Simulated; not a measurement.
**TmCoAu3: from a guess to a relaxed structure**

The task: take a trial cell of TmCoAu3 to zero force and stress.

Program: an electronic-structure code. Level of theory: DFT PBE, scalar-relativistic, plane waves, PAW; 4f electrons in the core of a trivalent norm-conserving potential. These are calculated values, not measurements.

1 further run of the same task is left out (it didn't finish).

### Step 1. Starting point

Symmetry: Pm-3m, No. 221, cubic system. Conventional cell: a = 4.535 Å, b = 4.535 Å, c = 4.535 Å, α = 90.00°, β = 90.00°, γ = 90.00°. Around Tm (site symmetry m-3m) lie 12 Au at 3.21 Å. Co (site symmetry m-3m) has 6 Au at 2.27 Å in its first shell of neighbours. Around Au (site symmetry 4/mmm) lie 2 Co at 2.27 Å.

Structure file:

```xyz
5
Lattice="4.5354 0.0000 0.0000 0.0000 4.5354 0.0000 0.0000 0.0000 4.5354" Properties=species:S:1:pos:R:3 pbc="T T T"
Tm    0.0000    0.0000    0.0000
Co    2.2677    2.2677    2.2677
Au    0.0000    2.2677    2.2677
Au    2.2677    0.0000    2.2677
Au    2.2677    2.2677    0.0000
```

The cell is invented: species swapped into a database cell of HoBRh3 (Pm-3m, No. 221), with Tm on the Ho sites, Co on the B sites and Au on the Rh sites. Lengths come from tabulated atomic sizes and are only a guess.

### Step 2. Probe: one point on a coarse mesh

Input file input.yaml:

```yaml
crystal:
  lattice:
    - [4.53544428, 0.0, 0.0]
    - [0.0, 4.53544428, 0.0]
    - [0.0, 0.0, 4.53544428]
  atoms:
    - { symbol: Tm, position: [0.0, 0.0, 0.0] }
    - { symbol: Co, position: [0.5, 0.5, 0.5], spin: 3.0 }
    - { symbol: Au, position: [0.0, 0.5, 0.5] }
    - { symbol: Au, position: [0.5, 0.0, 0.5] }
    - { symbol: Au, position: [0.5, 0.5, 0.0] }
basis:
  ecutwfc: 690
kpoints:
  mp_grid: { grid: [4, 4, 4] }
hamiltonian:
  xc: pbe
  pseudopotentials:
    kind: paw
    paw: { Tm: "pseudopotentials/pbe/nc/lanthanide_3plus/Tm.nc.paw" }
scf:
  occupations: { method: gaussian, width: 0.1 }
  lower_state_search: "off"
output:
  forces: true
  stress: true
  eigenvalues: true
  populations: true
magnetization:
  spin_polarized: true
```

Started as:

```sh
dft run input.yaml --threads 1 --pin off --max-ram 2560MiB --backend cpu --events-out ev --progress --plain --runs-dir out
```

Output (excerpt; [...] marks lines left out):

```text
[...]
SCF converged after 20 iterations
an eigenvalue changed by more than its tolerance at an iteration that met the thresholds in force, so the SCF went on 1 time: the last check found none over its tolerance
Magnetization: 1.6193 μB (43.3096 up, 41.6904 down)
Absolute magnetization: 1.9244 μB (∫|ρ↑−ρ↓|, with the PAW one-centre terms)
Spin contamination: 0.2190 ħ² per cell (⟨S²⟩ above its minimum at these occupations)
Per-site moments (μB) at R_I (Å): [(-0.022550525944110115, 1.3229054050087172), (1.5414890247258812, 0.93543538275), (0.0589705228287481, 0.93543538275), (0.0589705228287473, 0.93543538275), (0.0589705228287473, 0.93543538275)]
Free energy (F): -45820.619902 eV
[...]
E sigma→0 (E₀):  -45820.603265 eV
Entropy (-TS):   -0.033274 eV (-6.655 meV/atom)
Fermi energy:    17.206978 eV
[...]
--- Forces (eV/Å), atoms counted from 1 ---
  atom   1  Tm    -0.00000000    -0.00000000    -0.00000000
  atom   2  Co     0.00000000     0.00000000    -0.00000000
  atom   3  Au     0.00000000     0.00000000     0.00000000
  atom   4  Au     0.00000000    -0.00000000     0.00000000
  atom   5  Au     0.00000000    -0.00000000     0.00000000
[...]
--- Stress (GPa, compression-positive) ---
       20.858605      -0.000000       0.000000
        0.000000      20.858605      -0.000000
        0.000000       0.000000      20.858605
  P = ⅓ Tr σ = 20.8586 GPa (208.586 kbar)
--- Band table (eV; the first three rows and the last of 20) ---
[...]
--- Löwdin populations: 5 sites ---
  site symbol       q [e]    m [muB]
     0     Tm     10.9019    -0.0461
     1     Co     16.8387     1.5272
     2     Au     18.8072     0.0827
     3     Au     18.8072     0.0827
     4     Au     18.8072     0.0827
  spilling = 0.009856 (of n_electrons = 85.000000)
```

Run time: 26 s. Hardware: 1 thread of Intel Xeon at 2.70GHz, shared host; peak memory 0.56 GiB.

By site:

```tsv
atom	moment in the atom's sphere (μB)	Löwdin electrons
Tm1	-0.02	10.90
Co2	1.54	16.84
Au3	0.06	18.81
Au4	0.06	18.81
Au5	0.06	18.81
```

The Löwdin counts miss 0.84 of the 85 electrons, which the atomic orbitals do not span, so they are no charges.

From the probe: pressure 20.9 GPa, largest force 0.00 eV/Å, gap on this mesh none (metal). A cheap, loose relaxation comes first.

### Step 3. A loose first relaxation

input.yaml: that of step 2 with these lines changed.

```diff
@@ -30 +30,6 @@
   spin_polarized: true
+relax:
+  adjacent_minimum: "off"
+  f_tol: 0.04
+  max_steps: 70
+  cell: { stress_tol: 0.4 }
```

Started as:

```sh
dft run input.yaml --threads 1 --pin off --max-ram 2560MiB --backend cpu --events-out ev --progress --plain --runs-dir out
```

Output:

```text
Warning: RAYON_NUM_THREADS=1 ignored (pool sized by the plan → 1); use --threads N
Tm: read from a norm-conserving record beside PAW files; such a site has no one-centre terms, and under a hybrid no exact exchange with its core (scaled_semilocal), whatever hamiltonian.pseudopotentials.frozen_core_exchange says
Engine: dft, x86_64-unknown-linux-gnu
Pseudopotentials: kind: paw
Pseudopotential: Tm, nc, valence charge 11, recommended cutoff 680.284656 eV (normal), <dir>
Pseudopotential: Co, paw, valence charge 17, recommended cutoff 420 eV (normal), Co.paw
Pseudopotential: Au, paw, valence charge 19, recommended cutoff 420 eV (normal), Au.paw
Functional definition: PBE
  parameter kappa = 0.804
  parameter beta = 0.06672455060314922
  exchange = pbe_x(kappa = kappa, mu = beta*pi^2/3)
  correlation = pbe_c(beta = beta)
Crystal: 5 atoms, lattice volume = 93.295 Å³
Basis set: ecut = 690 eV, 3887 PW (Γ), exchange–correlation on 80×80×80 points (8 copies of the dense FFT grid, shifted against one another)
Bands: 53, of which v1, the nominal top of the filled ones, is band 43 counted from 1 (42 counted from 0)
Symmetry: 48 space group operations
Space group: Pm-3m (ITA 221), of the structure as read, at distance tolerance 4.5e-5 Å
Magnetic group: BNS 221.92 (UNI 1594), of the structure as read, at distance tolerance 4.5e-5 Å
k-points: 10 of 64
Non-local potential: Tm, projectors of the file, l = 0: 2, l = 1: 2, l = 2: 2, l = 3: 1
Non-local potential: Co, projectors of the file, l = 0: 3, l = 1: 2, l = 2: 3, l = 3: 1
Non-local potential: Au, projectors of the file, l = 0: 3, l = 1: 2, l = 2: 2, l = 3: 1
PAW form: soft (Blöchl's): semilocal exchange-correlation on the pseudo side does not see the compensation charge
PAW one-centre angular grid: Co, 590 points (default); XC on 64 Gauss nodes
PAW one-centre angular grid: Au, 590 points (default); XC on 64 Gauss nodes
Initial density: superposition of atomic densities (chi_scale 0.1, normalization cell, long waves kept (reshape's long-wave potential 0.00 eV rms))
Starting moments: Σ|m| = 3 μB on 1 of 5 sites
Initial wavefunctions: pseudopotential atomic-orbital guess
Functional: x = pbe(κ = 0.804, μ = 0.2195149727645171), c = pbe(β = 0.06672455060314922)
SCF iter   1: F=—  HF=-45834.154558 eV  |F-HF|=—  |Δ(HF+E_count)|=         —  Δρ=2.84e-1 (↑8.56e-2 ↓2.84e-1)  dr2=1.06e2  dr2_m=1.40e1  M=0.267 μB ∫|m|=0.310 μB  β_m=0.30  ethr=3.10e-3  ⟨swp⟩=5.9  Hψ=3688  notcnv=0
preconditioner: auto → Kerker (q_TF=auto, 2.686 Å⁻¹)  [metal: Δε(μ)=0.010 eV  Ē_g=6.948 eV  σ=0.100 eV  W_gap=0.06  n_scr=26 (ndim 8)  ℏωp=25.8 eV  f_vac=0.000  D(μ)=3.77/eV (n_scr^D=26)]
spin=Collinear: Kerker preconditioning applied to the charge; magnetization (m = ρ↑ − ρ↓) channel mixes plain (no charge-response kernel on spin).
SCF iter   2: F=—  HF=-45824.748765 eV  |F-HF|=—  |Δ(HF+E_count)|=    9.41e0  Δρ=1.36e-1 (↑1.14e-1 ↓1.36e-1)  dr2=4.62e1  dr2_m=2.01e-1  M=3.386 μB ∫|m|=3.615 μB  β_m=0.30  ethr=3.10e-3  ⟨swp⟩=3.8  Hψ=2471  notcnv=0  defer=57
SCF iter   3: F=—  HF=-45821.571017 eV  |F-HF|=—  |Δ(HF+E_count)|=    3.18e0  Δρ=1.32e-1 (↑4.10e-2 ↓1.32e-1)  dr2=1.28e1  dr2_m=5.75e0  M=1.266 μB ∫|m|=1.333 μB  β_m=0.30  ethr=3.10e-3  ⟨swp⟩=3.2  Hψ=2337  notcnv=0  defer=63
SCF iter   4: F=—  HF=-45820.412392 eV  |F-HF|=—  |Δ(HF+E_count)|=    1.16e0  Δρ=5.58e-2 (↑5.58e-2 ↓1.61e-2)  dr2=1.91e0  dr2_m=7.06e-1  M=2.364 μB ∫|m|=2.542 μB  β_m=0.30  ethr=3.10e-3  ⟨swp⟩=2.6  Hψ=1718  notcnv=0  defer=61
SCF iter   5: F=—  HF=-45820.532650 eV  |F-HF|=—  |Δ(HF+E_count)|=   1.20e-1  Δρ=8.51e-2 (↑3.43e-2 ↓8.51e-2)  dr2=2.42e0  dr2_m=3.00e0  M=1.550 μB ∫|m|=1.797 μB  β_m=0.30  ethr=2.25e-3  ⟨swp⟩=2.2  Hψ=2120  notcnv=0  defer=62
SCF iter   6: F=—  HF=-45820.436501 eV  |F-HF|=—  |Δ(HF+E_count)|=   9.61e-2  Δρ=4.68e-2 (↑4.68e-2 ↓8.26e-3)  dr2=1.54e0  dr2_m=5.51e-1  M=2.346 μB ∫|m|=2.606 μB  β_m=0.30  ethr=2.25e-3  ⟨swp⟩=2.3  Hψ=1322  notcnv=0  defer=59
SCF iter   7: F=—  HF=-45820.388365 eV  |F-HF|=—  |Δ(HF+E_count)|=   4.81e-2  Δρ=4.04e-2 (↑4.04e-2 ↓3.21e-2)  dr2=6.08e-2  dr2_m=1.12e0  M=2.095 μB ∫|m|=2.360 μB  β_m=0.30  ethr=1.82e-3  ⟨swp⟩=1.9  Hψ=1259  notcnv=0  defer=56
SCF iter   8: F=—  HF=-45820.470377 eV  |F-HF|=—  |Δ(HF+E_count)|=   8.20e-2  Δρ=3.53e-2 (↑3.09e-2 ↓3.53e-2)  dr2=2.97e-2  dr2_m=9.35e-1  M=1.936 μB ∫|m|=2.190 μB  β_m=0.30  ethr=7.15e-5  ⟨swp⟩=1.9  Hψ=1153  notcnv=0  defer=56
Mixer restart at iter 8: flushing history
spin-set hold released at iteration 8 (the charge has settled, or the pull on large starting moments outlasts its swing): the magnetisation degrees of freedom join the quasi-Newton model from the next iteration; the mixer history was flushed
SCF iter   9: F=—  HF=-45820.530438 eV  |F-HF|=—  |Δ(HF+E_count)|=   6.01e-2  Δρ=2.82e-2 (↑2.46e-2 ↓2.82e-2)  dr2=3.24e-2  dr2_m=5.95e-1  M=1.879 μB ∫|m|=2.132 μB  β_m=0.56  ethr=3.50e-5  ⟨swp⟩=1.9  Hψ=1274  notcnv=0  defer=57
SCF iter  10: F=—  HF=-45820.618508 eV  |F-HF|=—  |Δ(HF+E_count)|=   8.81e-2  Δρ=6.27e-3 (↑4.99e-3 ↓6.27e-3)  dr2=1.92e-2  dr2_m=2.60e-2  M=1.631 μB ∫|m|=1.924 μB  β_m=0.77  ethr=3.50e-5  ⟨swp⟩=2.1  Hψ=1985  notcnv=0  defer=56
SCF iter  11: F=—  HF=-45820.636254 eV  |F-HF|=—  |Δ(HF+E_count)|=   1.77e-2  Δρ=2.19e-2 (↑3.18e-3 ↓2.19e-2)  dr2=4.81e-1  dr2_m=8.15e-2  M=1.814 μB ∫|m|=2.089 μB  β_m=0.51  ethr=2.26e-5  ⟨swp⟩=2.2  Hψ=1791  notcnv=0  defer=55  recentre
SCF iter  12: F=—  HF=-45820.619231 eV  |F-HF|=—  |Δ(HF+E_count)|=   1.70e-2  Δρ=9.61e-4 (↑8.90e-4 ↓9.61e-4)  dr2=1.69e-3  dr2_m=1.64e-4  M=1.612 μB ∫|m|=1.912 μB  β_m=0.75  ethr=2.26e-5  ⟨swp⟩=2.0  Hψ=1763  notcnv=0  defer=55
SCF iter  13: F=—  HF=-45820.621407 eV  |F-HF|=—  |Δ(HF+E_count)|=   2.18e-3  Δρ=5.91e-3 (↑1.01e-3 ↓5.91e-3)  dr2=3.70e-2  dr2_m=5.55e-3  M=1.681 μB ∫|m|=1.972 μB  β_m=0.75  ethr=1.99e-6  ⟨swp⟩=2.0  Hψ=1816  notcnv=0  defer=55
SCF iter  14: F=—  HF=-45820.620012 eV  |F-HF|=—  |Δ(HF+E_count)|=   1.39e-3  Δρ=1.16e-3 (↑1.54e-4 ↓1.16e-3)  dr2=1.31e-3  dr2_m=2.52e-4  M=1.612 μB ∫|m|=1.916 μB  β_m=0.88  ethr=1.99e-6  ⟨swp⟩=2.0  Hψ=1874  notcnv=0  defer=55
SCF iter  15: F=—  HF=-45820.620004 eV  |F-HF|=—  |Δ(HF+E_count)|=   7.36e-6  Δρ=9.27e-4 (↑1.33e-4 ↓9.27e-4)  dr2=9.36e-4  dr2_m=1.48e-4  M=1.610 μB ∫|m|=1.916 μB  β_m=0.94  ethr=1.54e-6  ⟨swp⟩=1.0  Hψ=1036  notcnv=0  defer=55
SCF iter  16: F=—  HF=-45820.619967 eV  |F-HF|=—  |Δ(HF+E_count)|=   3.78e-5  Δρ=7.64e-5 (↑3.82e-5 ↓7.64e-5)  dr2=1.15e-5  dr2_m=3.45e-7  M=1.617 μB ∫|m|=1.922 μB  β_m=0.96  ethr=1.10e-6  ⟨swp⟩=1.0  Hψ=1005  notcnv=0  defer=55
SCF iter  17: F=—  HF=-45820.619902 eV  |F-HF|=—  |Δ(HF+E_count)|=   6.43e-5  Δρ=1.75e-5 (↑7.87e-6 ↓1.75e-5)  dr2=1.66e-7  dr2_m=1.19e-7  M=1.619 μB ∫|m|=1.923 μB  β_m=0.98  ethr=1.36e-8  ⟨swp⟩=1.4  Hψ=1065  notcnv=0  defer=55
SCF iter  18: F=—  HF=-45820.619902 eV  |F-HF|=—  |Δ(HF+E_count)|=   6.26e-8  Δρ=1.39e-5 (↑2.95e-6 ↓1.39e-5)  dr2=2.06e-7  dr2_m=3.18e-8  M=1.619 μB ∫|m|=1.924 μB  β_m=0.95  ethr=1.18e-10  ⟨swp⟩=10.6  Hψ=4288  notcnv=0
iter 19 did not close the SCF: its close was put off until two iterations running show no level that it waits for move by more than its bar (scf_convergence_deferred on its scf_iter line)
SCF iter  19: F=-45820.619902 eV  HF=-45820.619902 eV  |F-HF|=6.83e-9  |Δ(HF+E_count)|=   2.87e-9  Δρ=2.90e-6 (↑5.09e-7 ↓2.90e-6)  dr2=7.72e-9  dr2_m=1.79e-9  M=1.619 μB ∫|m|=1.923 μB  β_m=0.97  ethr=1.18e-10  ⟨swp⟩=2.2  Hψ=2994  notcnv=0
SCF iter  20: F=-45820.619902 eV  HF=-45820.619902 eV  |F-HF|=1.28e-9  |Δ(HF+E_count)|=  1.46e-11  Δρ=1.12e-6 (↑2.25e-7 ↓1.12e-6)  dr2=1.46e-9  dr2_m=1.94e-10  M=1.619 μB ∫|m|=1.923 μB  ethr=9.09e-12  ⟨swp⟩=1.4  Hψ=2178  notcnv=0
SCF 1 converged in 20 iterations: F = -45820.619902 eV  dr2 = 1.46e-9
relax step   1: F+E_penalty+E_count = -45820.61990231 eV  Δ(F+E_penalty+E_count) = +0.000e0 eV  max|allowed force component| = 6.206e-29 eV/Å  Δτ_max = 0.0000 Å  P = +20.859 GPa  Ω = 93.295 Å³  (20 SCF iters, dr2 threshold 1.00e-7 eV, accepted)
[... 23 lines left out ...]
relax step   2: F+E_penalty+E_count = -45821.46355263 eV  Δ(F+E_penalty+E_count) = -8.437e-1 eV  max|allowed force component| = 2.183e-29 eV/Å  Δτ_max = 0.0000 Å  P = +0.860 GPa  Ω = 107.616 Å³  energy of the carried Pulay correction = -9.192e-3 eV  (13 SCF iters, dr2 threshold 5.00e-7 eV, accepted)
[... 15 lines left out ...]
relax step   3: F+E_penalty+E_count = -45821.46553573 eV  Δ(F+E_penalty+E_count) = -1.983e-3 eV  max|allowed force component| = 3.118e-28 eV/Å  Δτ_max = 0.0000 Å  P = +0.223 GPa  Ω = 108.330 Å³  energy of the carried Pulay correction = -9.617e-3 eV  (9 SCF iters, dr2 threshold 5.00e-7 eV, accepted)
[... 16 lines left out ...]
relax step   4: F+E_penalty+E_count = -45821.48526397 eV  Δ(F+E_penalty+E_count) = -1.973e-2 eV  max|allowed force component| = 1.090e-28 eV/Å  Δτ_max = 0.0000 Å  P = +0.459 GPa  Ω = 108.330 Å³  stress off target by 4.59e-1 GPa  SCF on the basis re-selected at this cell (its energy is not comparable with the rows above)  (10 SCF iters)
[... 15 lines left out ...]
relax step   5: F+E_penalty+E_count = -45821.48573766 eV  Δ(F+E_penalty+E_count) = -4.737e-4 eV  max|allowed force component| = 3.702e-29 eV/Å  Δτ_max = 0.0000 Å  P = +0.020 GPa  Ω = 108.850 Å³  energy of the carried Pulay correction = -3.007e-4 eV  (9 SCF iters, dr2 threshold 5.00e-7 eV, accepted)
[... 10 lines left out ...]
relax step   6: F+E_penalty+E_count = -45821.48602184 eV  Δ(F+E_penalty+E_count) = -2.842e-4 eV  max|allowed force component| = 1.452e-29 eV/Å  Δτ_max = 0.0000 Å  P = +0.022 GPa  Ω = 108.850 Å³  stress off target by 2.16e-2 GPa  SCF on the basis re-selected at this cell (its energy is not comparable with the rows above)  (6 SCF iters)
basis re-selected at this cell: Δ(F+E_penalty+E_count) = -2.842e-4 eV, ΔP = +0.001 GPa vs the last step (what re-selecting the basis moved, of the pressure what is left beyond the Pulay correction that the steps carried, after the strain that the cell walked since its last selection, with what the two solves' SCF thresholds leave and, on support functions, any second-order correction that the steps lacked; it is no measure of the basis error at this ecutwfc). This SCF's stress stands 2.16e-2 GPa from its target on what of the cell is left free (relax.cell.stress_tol is 4.00e-1 GPa) and its largest allowed force component is 1.45e-29 eV/Å (relax.f_tol is 4.00e-2 eV/Å): within both
SCF converged after 6 iterations
Magnetization: 1.6292 μB (43.3146 up, 41.6854 down)
Absolute magnetization: 2.1139 μB (∫|ρ↑−ρ↓|, with the PAW one-centre terms)
Spin contamination: 0.2804 ħ² per cell (⟨S²⟩ above its minimum at these occupations)
Per-site moments (μB) at R_I (Å): [(-0.036880646256239415, 1.3926833269749257), (1.7046791657777103, 0.9847758245494117), (0.04035698913206571, 0.9847758245494117), (0.040356989132065896, 0.9847758245494117), (0.04035698913206599, 0.9847758245494117)]
Free energy (F): -45821.486022 eV
Harris-Foulkes:  -45821.486022 eV  (|F-HF|=8.73e-11)
Internal energy: -45821.443786 eV  (E = F + TS)
E sigma→0 (E₀):  -45821.464904 eV
Entropy (-TS):   -0.042236 eV (-8.447 meV/atom)
Fermi energy:    14.148198 eV
--- Per-component energies (eV) ---
  E_band       = -1439.046183
  E_kinetic    = 2573.558314
  E_local      = -12415.602621  (includes V_loc(G=0)·N_el)
  E_nonlocal   = 660.039393
  E_hartree    = 5280.895032
  E_xc         = -1157.786895
  E_vxc        = -1238.365074  (∫ρ·V_xc dr)
  E_paw        = -30638.144750  (= ΣΔE_a)
  E_vpaw       = -1580.466334  (= ΣTr[D̂ρ^β])
  E_aug_tail   = 0.000158  (compensation charges beyond the density's cutoff)
  E_ewald      = -10124.402416
  E_smearing   = -0.042236  (= −TS)
  E_closure    = -0.000000  (closes the sum)
  Σ components = -45821.486022   (vs F -45821.486022, Δ=0.00e0)
--- Forces (eV/Å), atoms counted from 1 ---
  atom   1  Tm    -0.00000000     0.00000000    -0.00000000
  atom   2  Co     0.00000000     0.00000000     0.00000000
  atom   3  Au     0.00000000    -0.00000000     0.00000000
  atom   4  Au    -0.00000000     0.00000000    -0.00000000
  atom   5  Au    -0.00000000    -0.00000000    -0.00000000
  max |Σ_I F_I| component: 1.16e-29 eV/Å
--- Stress (GPa, compression-positive) ---
        0.021617       0.000000       0.000000
        0.000000       0.021617       0.000000
        0.000000       0.000000       0.021617
  P = ⅓ Tr σ = 0.0216 GPa (0.216 kbar)
--- Band table (eV; the first three rows and the last of 20) ---
  k-point 0 ↑: bands = ["-91.4353", "-91.4342", "-91.4342", "-81.8800", "-45.2075", "-45.2075", "-45.2075", "-42.9492", "-42.9492", "-42.9492", "-42.8164", "-42.8164", "-42.8164", "-42.8149", "-42.8149", "-42.8149", "-40.4607", "-13.0752", "-13.0752", "-13.0752", "5.8832", "8.2417", "8.2582", "8.2582", "8.2582", "8.5672", "8.5672", "9.1024", "9.1024", "10.0928", "10.0928", "10.0928", "11.0874", "11.0874", "11.0874", "11.0944", "12.5227", "12.5227", "12.7295", "12.7295", "12.7295", "14.1888", "14.1888", "14.1888", "15.5074", "15.5074", "16.9088", "16.9088", "16.9088", "18.5849", "18.6881", "18.6881", "20.5752"]
[... 3 lines left out ...]
--- Relaxed structure (4 steps of the walk, 4 accepted, 2 SCFs on fresh bases) ---
  F+E_penalty+E_count = -45821.48602184 eV   max|allowed force component| = 1.452e-29 eV/Å   (the final SCF, on the basis selected at the relaxed cell)
  cell:  # Å, volume = 108.8505 Å³
    - [4.774670664481996, -1.6731516391864108e-33, 1.925929944387236e-34]
    - [-1.6731516391864108e-33, 4.774670664481996, -7.703719777548943e-34]
    - [3.209883240645393e-34, -7.783966858565079e-34, 4.774670664481996]
  atoms:
    - { symbol: Tm, position: [3.8925310805726635e-35, -2.892858325726502e-35, -2.6097651561780398e-36] }
    - { symbol: Co, position: [0.5, 0.5, 0.5] }
    - { symbol: Au, position: [-1.9683821941047501e-35, 0.5, 0.5] }
    - { symbol: Au, position: [0.5, 9.554394470401377e-36, 0.5] }
    - { symbol: Au, position: [0.5, 0.5, 7.077329237252804e-37] }
--- Löwdin populations: 5 sites ---
  site symbol       q [e]    m [muB]
     0     Tm     10.7287    -0.0811
     1     Co     16.7721     1.6888
     2     Au     18.9059     0.0562
     3     Au     18.9059     0.0562
     4     Au     18.9059     0.0562
  spilling = 0.009194 (of n_electrons = 85.000000)
```

Wall time 1.8 min (1 thread of Intel Xeon at 2.70GHz, shared host); peak memory 0.64 GiB.

Relaxation path:

| step | E - E(step 1) (eV/cell) | largest force component (eV/Å) | pressure (GPa) | volume (Å³) |
| --- | --- | --- | --- | --- |
| 1 | 0.0000 | 0.0000 | 20.86 | 93.30 |
| 2 | -0.8437 | 0.0000 | 0.86 | 107.62 |
| 3 | -0.8456 | 0.0000 | 0.22 | 108.33 |
| 4 | -0.8654 | 0.0000 | 0.46 | 108.33 |
| 5 | -0.8658 | 0.0000 | 0.02 | 108.85 |
| 6 | -0.8661 | 0.0000 | 0.02 | 108.85 |

Step 1 is the start. Steps 4, 6 each repeat the geometry before them on a plane-wave basis chosen anew, so the energy can jump there without any move.

|  | before | after | change |
| --- | --- | --- | --- |
| a (Å) | 4.535 | 4.775 | +5.3 % |
| b (Å) | 4.535 | 4.775 | +5.3 % |
| c (Å) | 4.535 | 4.775 | +5.3 % |
| volume (Å³/atom) | 18.66 | 21.77 | +16.7 % |
| shortest distance (Å) | 2.268 | 2.387 | +5.3 % |
| space group (0.01 Å) | Pm-3m | Pm-3m | same |

Forces and stress were held to the start's 48 operations: a distortion of lower symmetry was not tested.

Site by site:

```tsv
atom	moment in the atom's sphere (μB)	Löwdin electrons
Tm1	-0.04	10.73
Co2	1.70	16.77
Au3	0.04	18.91
Au4	0.04	18.91
Au5	0.04	18.91
```

The Löwdin counts miss 0.78 of the 85 electrons, which the atomic orbitals do not span, so they are no charges.

(Part 1 of 2 ends here.)
